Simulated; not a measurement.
# Mn (sc type): how the settings move a relaxation

Aim: see which settings change the result for Mn (sc type), by how much, and at what cost.

Method: reference: DFT, LDA, PAW with the program's default frozen-core files, scalar-relativistic.

1 further run of the same task is left out (it didn't finish). Runs told in other sessions of the task aren't counted.

**1. The system as given**

Symmetry: Pm-3m, No. 221, cubic system. The conventional cell has a = 2.222 Å, b = 2.222 Å, c = 2.222 Å, α = 90.00°, β = 90.00°, γ = 90.00°. Around Mn (site symmetry m-3m) lie 6 Mn at 2.22 Å.

As a file:

```
CELL_PARAMETERS angstrom
2.22244 0.00000 0.00000
0.00000 2.22244 0.00000
0.00000 0.00000 2.22244
ATOMIC_POSITIONS crystal
Mn 0.00000 0.00000 0.00000
```

**2. The reference run**

The input, input.yaml:

```yaml
crystal:
  lattice:
    - [2.2224370607, 0.0, 0.0]
    - [0.0, 2.2224370607, 0.0]
    - [0.0, 0.0, 2.2224370607]
  atoms:
    - { symbol: Mn, position: [0.0, 0.0, 0.0], spin: 3.0 }
magnetization:
  spin_polarized: true
kpoints:
  mp_grid: { grid: [19, 19, 19] }
scf:
  occupations: { method: fermi_dirac, width: 0.1 }
hamiltonian:
  xc: lda
  pseudopotentials: { kind: paw }
output:
  forces: true
  stress: true
relax:
  f_tol: 0.005
  max_steps: 40
  cell: {}
```

Launch:

```bash
> dft run input.yaml --threads 1 --pin off --max-ram 3072MiB --backend cpu --events-out ev --progress --plain --runs-dir out
```

From the output:

```text
[...]
Basis set: ecut = 420 eV, 203 PW (Γ)
[...]
Magnetic group: BNS 221.92 (UNI 1594), of the structure as read, at distance tolerance 2.2e-5 Å
k-points: 220 of 6859
[...]
SCF iter   1: F=—  HF=-3838.250876 eV  |F-HF|=—  |Δ(HF+E_count)|=         —  Δρ=1.47e-1 (↑1.47e-1 ↓5.13e-2)  dr2=1.29e0  dr2_m=7.68e-1  M=2.072 μB ∫|m|=2.081 μB  β_m=0.30  ethr=3.10e-3  ⟨swp⟩=4.2  Hψ=26589  notcnv=0
[...]
preconditioner: auto → none  [metal: Δε(μ)=0.001 eV  Ē_g=12.600 eV  σ=0.100 eV  W_gap=0.00  n_scr=6 (ndim 8)  ℏωp=29.7 eV  f_vac=0.000  D(μ)=1.69/eV (n_scr^D=26)  sad-step TF]
SCF iter   2: F=—  HF=-3838.235767 eV  |F-HF|=—  |Δ(HF+E_count)|=   1.51e-2  Δρ=7.51e-2 (↑7.51e-2 ↓5.32e-2)  dr2=1.05e-1  dr2_m=3.83e-1  M=2.018 μB ∫|m|=2.029 μB  β_m=0.45  ethr=3.10e-3  ⟨swp⟩=2.3  Hψ=11568  notcnv=0  defer=238
[...]
relax step   1: F+E_penalty+E_count = -3840.42818939 eV  Δ(F+E_penalty+E_count) = +0.000e0 eV  max|allowed force component| = 0.000e0 eV/Å  Δτ_max = 0.0000 Å  P = +2.373 GPa  Ω = 10.977 Å³  (14 SCF iters, dr2 threshold 1.00e-7 eV, accepted)
[...]
relax step   2: F+E_penalty+E_count = -3840.42877844 eV  Δ(F+E_penalty+E_count) = -5.890e-4 eV  max|allowed force component| = 0.000e0 eV/Å  Δτ_max = 0.0000 Å  P = +0.962 GPa  Ω = 11.037 Å³  energy of the carried Pulay correction = -3.015e-5 eV  (9 SCF iters, 
[...]
relax step   3: F+E_penalty+E_count = -3840.42888232 eV  Δ(F+E_penalty+E_count) = -1.039e-4 eV  max|allowed force component| = 0.000e0 eV/Å  Δτ_max = 0.0000 Å  P = +0.014 GPa  Ω = 11.078 Å³  energy of the carried Pulay correction = -5.080e-5 eV  (9 SCF iters, 
[...]
SCF iter   7: F=—  HF=-3840.428938 eV  |F-HF|=—  |Δ(HF+E_count)|=  2.02e-10  Δρ=9.45e-8 (↑9.40e-8 ↓9.45e-8)  dr2=2.89e-12  dr2_m=7.92e-18  M=0.000 μB ∫|m|=0.000 μB  β_m=0.89  ethr=1.00e-12  ⟨swp⟩=2.2  Hψ=7238  notcnv=0
SCF iter   8: F=-3840.428938 eV  HF=-3840.428938 eV  |F-HF|=4.55e-13  |Δ(HF+E_count)|=  7.73e-12  Δρ=6.03e-8 (↑6.03e-8 ↓5.92e-8)  dr2=1.19e-12  dr2_m=3.66e-17  M=-0.000 μB ∫|m|=0.000 μB  ethr=1.00e-12  ⟨swp⟩=3.1  Hψ=19936  notcnv=0
[...]
relax step   4: F+E_penalty+E_count = -3840.42893776 eV  Δ(F+E_penalty+E_count) = -5.544e-5 eV  max|allowed force component| = 0.000e0 eV/Å  Δτ_max = 0.0000 Å  P = +0.023 GPa  Ω = 11.078 Å³  stress off target by 2.35e-2 GPa  SCF on the basis re-selected at thi
[...]
SCF converged after 8 iterations
Magnetization: -0.0000 μB (7.5000 up, 7.5000 down)
[...]
Free energy (F): -3840.428938 eV
[...]
E sigma→0 (E₀):  -3840.402026 eV
[...]
Fermi energy:    19.578398 eV
[...]
  P = ⅓ Tr σ = 0.0235 GPa (0.235 kbar)
--- Relaxed structure (3 steps of the walk, 3 accepted, 1 SCFs on fresh bases) ---
[...]
```

Wall time 26 s (1 thread of Arm Neoverse V1, shared host); peak memory 0.32 GiB.

**3. Changed: occupations.method gaussian, occupations.width 0.001**

input.yaml, as its differences from that of step 2:

```diff
@@ -12,3 +12,3 @@
 scf:
-  occupations: { method: fermi_dirac, width: 0.1 }
+  occupations: { method: gaussian, width: 0.001 }
 hamiltonian:
@@ -19,2 +19,6 @@
   stress: true
+  write_density: true
+  write_potential: true
+  elf: true
+  volumetric_format: npy
 relax:
```

Launch:

```bash
> dft run input.yaml --threads 1 --pin off --max-ram 3072MiB --backend cpu --events-out ev --progress --plain --runs-dir out
```

The log of the run (excerpt; [...] marks lines left out):

```text
[...]
Pseudopotentials: kind: paw
Pseudopotential: Mn, paw, valence charge 15, recommended cutoff 420 eV (normal)
Functional definition: SPW92
[...]
Crystal: 1 atoms, lattice volume = 10.977 Å³
Basis set: ecut = 420 eV, 203 PW (Γ)
Bands: 13, of which v1, the nominal top of the filled ones, is band 8 counted from 1 (7 counted from 0)
Symmetry: 48 space group operations
Space group: Pm-3m (ITA 221), of the structure as read, at distance tolerance 2.2e-5 Å
Magnetic group: BNS 221.92 (UNI 1594), of the structure as read, at distance tolerance 2.2e-5 Å
k-points: 220 of 6859
[...]
Starting moments: Σ|m| = 3 μB on 1 of 1 site
[...]
SCF iter   1: F=—  HF=-3838.228055 eV  |F-HF|=—  |Δ(HF+E_count)|=         —  Δρ=1.46e-1 (↑1.46e-1 ↓5.08e-2)  dr2=1.28e0  dr2_m=7.46e-1  M=2.085 μB ∫|m|=2.093 μB  β_m=0.30  ethr=3.10e-3  ⟨swp⟩=3.9  Hψ=26170  notcnv=0
[...]
relax step   1: F+E_penalty+E_count = -3840.40105297 eV  Δ(F+E_penalty+E_count) = +0.000e0 eV  max|allowed force component| = 0.000e0 eV/Å  Δτ_max = 0.0000 Å  P = +1.797 GPa  Ω = 10.977 Å³  (14 SCF iters, dr2 threshold 1.00e-7 eV, accepted)
[...]
relax step   3: F+E_penalty+E_count = -3840.40143727 eV  Δ(F+E_penalty+E_count) = -5.340e-5 eV  max|allowed force component| = 0.000e0 eV/Å  Δτ_max = 0.0000 Å  P = +0.008 GPa  Ω = 11.053 Å³  energy of the carried Pulay correction = -3.823e-5 eV  (7 SCF iters, dr2 threshold 1.00e-7 eV, accepted)
[...]
SCF converged after 8 iterations
Magnetization: 0.1031 μB (7.5515 up, 7.4485 down)
Absolute magnetization: 0.1044 μB (∫|ρ↑−ρ↓|, with the PAW one-centre terms)
Spin contamination: 0.0001 ħ² per cell (⟨S²⟩ above its minimum at these occupations)
Per-site moments (μB) at R_I (Å): [(0.09738204522303656, 0.9188516899463591)]
Free energy (F): -3840.401477 eV
[...]
E sigma→0 (E₀):  -3840.401476 eV
Entropy (-TS):   -0.000002 eV (-0.002 meV/atom)
Fermi energy:    19.636854 eV
[...]
--- Forces (eV/Å), atoms counted from 1 ---
  atom   1  Mn    -0.00000000    -0.00000000    -0.00000000
[...]
--- Stress (GPa, compression-positive) ---
        0.013887      -0.000000      -0.000000
       -0.000000       0.013887      -0.000000
       -0.000000      -0.000000       0.013887
  P = ⅓ Tr σ = 0.0139 GPa (0.139 kbar)
--- Band table (eV; the first three rows and the last of 440) ---
  k-point 0 ↑: bands = ["-59.2370", "-27.7160", "-27.7160", "-27.7160", "11.2978", "15.5478", "15.5478", "21.4144", "21.4144", "21.4144", "40.7439", "40.7439", "40.7439"]
[...]
--- Relaxed structure (3 steps of the walk, 3 accepted, 1 SCFs on fresh bases) ---
  F+E_penalty+E_count = -3840.40147712 eV   max|allowed force component| = 0.000e0 eV/Å   (the final SCF, on the basis selected at the relaxed cell)
  cell:  # Å, volume = 11.0526 Å³
    - [2.22751924835481, -9.46915555990391e-34, 1.6049416203226965e-35]
    - [-1.0111132208032988e-33, 2.22751924835481, 0.0]
    - [0.0, 0.0, 2.22751924835481]
  atoms:
    - { symbol: Mn, position: [0.0, 0.0, 0.0] }
```

Wall time 28 s (1 thread of Arm Neoverse V1, shared host); peak memory 0.33 GiB.

Changing the smearing moves the energy by +0.5 meV/atom (σ→0 values), and the absolute moment goes from 0.00 to 0.10 μB.

**4. Comparison**

```tsv
run	ending	energy change	pressure (GPa)	abs. moment (μB)	force (eV/Å)	cycles	time
reference	converged	0	0.0	0.00	0.00	40	26 s
1: occupations.method gaussian, occupations.width 0.001	converged	+0.5 meV/atom (σ→0)	0.0	0.10	0.00	-	28 s
```

Times don't compare one to one where runs were asked for different outputs or read a saved state (see the inputs); cycles may leave out searches for a lower state.

What this shows: Changing the smearing moves the energy by +0.5 meV/atom (σ→0 values), and the absolute moment goes from 0.00 to 0.10 μB.
